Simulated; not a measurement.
# ErSi: the cost of one run

Computed with an electronic-structure code (DFT PBE, scalar-relativistic, plane waves, PAW; 4f electrons in the core of a trivalent norm-conserving potential, unless a step names another level, unless a step's input says otherwise).

7 further runs of the same task are left out: 1 that didn't finish, 6 set aside as unsound or not needed.

## Step 1: Starting point

It takes space group P6_3/mmc (No. 194, hexagonal). The conventional cell has a = 4.447 Å, b = 4.447 Å, c = 5.437 Å, α = 90.00°, β = 90.00°, γ = 120.00°. Er (site symmetry -6m2) has 6 Si at 2.91 Å as nearest neighbours. Around Si (site symmetry -3m) lie 2 Si at 2.72 Å and 6 Er at 2.91 Å.

As a file:

```xyz
4
Lattice="4.4474 0.0000 0.0000 -2.2237 3.8515 0.0000 0.0000 0.0000 5.4374" Properties=species:S:1:pos:R:3 pbc="T T T"
Er    0.0000    2.5677    1.3594
Er    2.2237    1.2838    4.0781
Si    0.0000    0.0000    2.7187
Si    0.0000    0.0000    0.0000
```

It came out lowest among 13 distinct ends of the trial cells. At a tolerance of 0.05 Å it has space group P6_3/mmc (No. 194).

## Step 2: Relaxing to 0.001 eV/Å, on the response runs' mesh and smearing

Contents of input.yaml:

```yaml
crystal:
  lattice:
    - [4.4473543368, 0.0, 0.0]
    - [-2.2236771684, 3.8515218353, 0.0]
    - [0.0, 0.0, 5.4374070001]
  atoms:
    - { symbol: Er, position: [0.3333333333, 0.6666666667, 0.25] }
    - { symbol: Er, position: [0.6666666667, 0.3333333333, 0.75] }
    - { symbol: Si, position: [0.0, 0.0, 0.5] }
    - { symbol: Si, position: [0.0, 0.0, 0.0] }
basis:
  ecutwfc: 770
kpoints:
  mp_grid: { grid: [12, 12, 8] }
hamiltonian:
  xc: pbe
  pseudopotentials:
    kind: paw
    paw: { Er: "pseudopotentials/pbe/nc/lanthanide_3plus/Er.nc.paw" }
scf:
  occupations: { method: gaussian, width: 0.1 }
output:
  forces: true
  stress: true
  eigenvalues: true
relax:
  adjacent_minimum: "off"
  f_tol: 0.001
  max_steps: 60
  cell: { stress_tol: 0.01 }
```

On the command line:

```sh
$ dft run input.yaml --threads 3 --pin off --max-ram 8448MiB --backend cpu --events-out ev --progress --plain --runs-dir out
```

Q: Estimate wall time and peak memory on 3 threads of Arm Neoverse V2, shared host.

About 27 s, with a peak of 0.69 GiB.
